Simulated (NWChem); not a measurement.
# trans-1,3,3,3-tetrafluoropropene (C3H2F4); SMILES FC(F)(F)/C=C/F

```xyz
9

F     -0.1400    -2.8637     0.0008
C      0.2974    -1.6047    -0.0031
C     -0.5385    -0.5569     0.0068
C     -0.0367     0.8507     0.0008
F     -0.4777     1.5250    -1.0898
F     -0.4766     1.5329     1.0868
F      1.3181     0.9156    -0.0005
H      1.3969    -1.5232    -0.0147
H     -1.6294    -0.6948     0.0186
```
Atoms are numbered in this order, from 1.

Program: NWChem. Pople sets run with spherical d functions. STO-3G and 3-21G are far too small for this property and stand as cheap habits. Structure relaxed at the PBE-D3(BJ)/def2-SVP level. B3LYP is NWChem's, with the RPA form of VWN correlation. Field at 589 nm.

Question: Among these, which level gives the lowest value of “isotropic polarisability (bohr³)”?
(A) B3LYP/def2-SVP
(B) B3LYP/STO-3G
(C) B3LYP/6-31G*

Answer: B, B3LYP/STO-3G. Values: B3LYP/STO-3G 20.1; B3LYP/6-31G* 33.1; B3LYP/def2-SVP 33.1
